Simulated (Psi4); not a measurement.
# BCl2F (dichlorofluoroborane) at SCAN/def2-TZVPD (density fitting, sweep point 3)

Aim: the vertical ionisation energy of BCl2F (dichlorofluoroborane) at SCAN/def2-TZVPD (density fitting, sweep point 3), from 2 runs. 

The calculation is run with Psi4 1.11.

4 further runs of the same task are left out: 4 set aside as unsound or not needed.

## Step 1: The system as given

The species is BCl2F (4 atoms), meant as a singlet with charge 0. SMILES: `FB(Cl)Cl`. The coordinates come from a PBE0-D4/def2-TZVP relaxation.

Bond lengths: F1–B2 1.310 Å, B2–Cl3 1.739 Å, B2–Cl4 1.739 Å. Angles: F1–B2–Cl3 119.3°, F1–B2–Cl4 119.3°, Cl3–B2–Cl4 121.5°.

## Step 2: A single-point energy at SCAN/def2-TZVPD (density fitting, sweep point 3)

Input file calc.in:

```
memory 1.6 GB

molecule mol {
  F      0.21612798    -2.20213565    -1.47623515
  B      0.01494773    -0.15233082    -0.10212080
  Cl    -2.92820622     0.70634183     1.07982730
  Cl     2.69713051     1.64810574     0.49852865
  units au
  symmetry c1
}

set basis def2-TZVPD
set puream true
set scf_type df
set dft_radial_points 35
set dft_spherical_points 110

e, wfn = energy("scan", return_wfn=True)
print_variables()
```

On the command line:

```console
$ psi4 -n 1 calc.in calc.out
```

calc.out:

```text
[...]
  Running in c1 symmetry.
[...]
  Nuclear repulsion =  181.669072837694472
[...]
  Multiplicity = 1
[...]
  Nalpha       = 24
  Nbeta        = 24
[...]
    Number of basis functions: 169
[...]
   @DF-RKS iter   1: -1045.33167482759109   -8.61036e-02   3.58753e-03 DIIS/ADIIS
[...]
   @DF-RKS iter   9: -1045.44262931596927   -3.57691e-08   3.88573e-07 DIIS
[...]
    Orbital Energies [Eh]
    ---------------------
    Doubly Occupied:
       1A   -101.324428     2A   -101.324426     3A    -24.563043
       4A     -9.419884     5A     -9.419884     6A     -7.147989
       7A     -7.147988     8A     -7.140581     9A     -7.140581
      10A     -7.137786    11A     -7.137786    12A     -6.789214
      13A     -1.216599    14A     -0.846421    15A     -0.816030
      16A     -0.551104    17A     -0.479057    18A     -0.470959
      19A     -0.462487    20A     -0.381746    21A     -0.356470
      22A     -0.338666    23A     -0.327367    24A     -0.305189
[...]
  @DF-RKS Final Energy: -1045.44262931596927
   => Energetics <=
    Nuclear Repulsion Energy =            181.6690728376944719
    One-Electron Energy =               -1804.5423067129920582
    Two-Electron Energy =                 648.6393889037738063
    DFT Exchange-Correlation Energy =     -71.2087843444456610
    Empirical Dispersion Energy =           0.0000000000000000
    VV10 Nonlocal Energy =                  0.0000000000000000
    Total Energy =                      -1045.4426293159692705
[...]
 Multipole Moments:
 ------------------------------------------------------------------------------------
     Multipole            Electronic (a.u.)      Nuclear  (a.u.)        Total (a.u.)
 ------------------------------------------------------------------------------------
 L = 1.  Multiply by 2.5417464519 to convert [e a0] to [Debye]
 Dipole X            :          0.0722501           -0.0786930           -0.0064428
 Dipole Y            :         -0.7361811            0.8018151            0.0656340
 Dipole Z            :         -0.4935178            0.5375133            0.0439956
 Magnitude           :                                                    0.0792776
[...]
```

Wall time 6 s (1 thread of Intel Xeon at 2.70GHz, shared host); peak memory 0.46 GiB.

## Step 3: The doublet cation

Input file bcl2f.dat:

```
memory 1600 mb

molecule geom {
  1 2
  F      0.21612798    -2.20213565    -1.47623515
  B      0.01494773    -0.15233082    -0.10212080
  Cl    -2.92820622     0.70634183     1.07982730
  Cl     2.69713051     1.64810574     0.49852865
  units au
  symmetry c1
}

set {
  basis def2-TZVPD
  reference uks
  puream true
  scf_type df
  dft_radial_points 35
  dft_spherical_points 110
  maxiter 100
}

result, w = energy('scan', return_wfn=True)
```

On the command line:

```console
$ psi4 -n 1 bcl2f.dat bcl2f.out
```

bcl2f.out:

```text
[...]
  Running in c1 symmetry.
[...]
  Nuclear repulsion =  181.669072837694472
[...]
  Multiplicity = 2
[...]
  Nalpha       = 24
  Nbeta        = 23
[...]
    Number of basis functions: 169
[...]
   @DF-UKS iter   1: -1044.93493932166552    3.10632e-01   2.96305e-03 DIIS/ADIIS
[...]
   @DF-UKS iter  11: -1045.00937391909952   -3.74866e-07   6.22433e-07 DIIS
[...]
   @S^2 Observed:                7.535628037E-01
[...]
    Orbital Energies [Eh]
    ---------------------
    Alpha Occupied:
       1A   -101.636927     2A   -101.636926     3A    -24.793412
       4A     -9.724644     5A     -9.724643     6A     -7.452739
       7A     -7.452738     8A     -7.448899     9A     -7.448898
      10A     -7.441730    11A     -7.441730    12A     -7.037454
      13A     -1.442511    14A     -1.127053    15A     -1.098096
      16A     -0.782854    17A     -0.730972    18A     -0.725088
      19A     -0.686931    20A     -0.632581    21A     -0.623455
      22A     -0.611431    23A     -0.596135    24A     -0.591754
    Alpha Virtual:
      25A     -0.303794    26A     -0.229863    27A     -0.166958
[...]
  @DF-UKS Final Energy: -1045.00937391909952
   => Energetics <=
    Nuclear Repulsion Energy =            181.6690728376944719
    One-Electron Energy =               -1791.3855807461354743
    Two-Electron Energy =                 635.5321455435348525
    DFT Exchange-Correlation Energy =     -70.8250115541935372
    Empirical Dispersion Energy =           0.0000000000000000
    VV10 Nonlocal Energy =                  0.0000000000000000
    Total Energy =                      -1045.0093739190995166
[...]
 Multipole Moments:
 ------------------------------------------------------------------------------------
     Multipole            Electronic (a.u.)      Nuclear  (a.u.)        Total (a.u.)
 ------------------------------------------------------------------------------------
 L = 1.  Multiply by 2.5417464519 to convert [e a0] to [Debye]
 Dipole X            :          0.0302374           -0.0786930           -0.0484555
 Dipole Y            :         -0.3081264            0.8018151            0.4936888
 Dipole Z            :         -0.2065638            0.5375133            0.3309495
 Magnitude           :                                                    0.5963255
[...]
```

It took 9 s on 1 thread of Intel Xeon at 2.70GHz, shared host; peak memory 0.46 GiB.

## Step 4: Summary of results

At SCAN/def2-TZVPD (density fitting, sweep point 3):

| quantity | value |
| --- | --- |
| singlet BCl2F: total energy | -1045.44263 Eh |
| singlet BCl2F: dipole moment | 0.20 D |
| singlet BCl2F: HOMO energy | -8.30 eV |
| singlet BCl2F: LUMO energy | -1.81 eV |
| singlet BCl2F: HOMO–LUMO gap | 6.50 eV |
| doublet cation: total energy | -1045.00937 Eh |
| doublet cation: HOMO energy (highest over α and β) | -15.80 eV |
| doublet cation: LUMO energy (lowest over α and β) | -15.08 eV |
| doublet cation: ⟨S²⟩ | 0.754 |
| vertical ionisation energy (to the doublet cation) | 11.789 eV |

**Reading.** The vertical ionisation energy comes to 11.79 eV (272 kcal/mol). The negative HOMO energy of the first species, 8.30 eV, lies 3.48 eV below that difference.
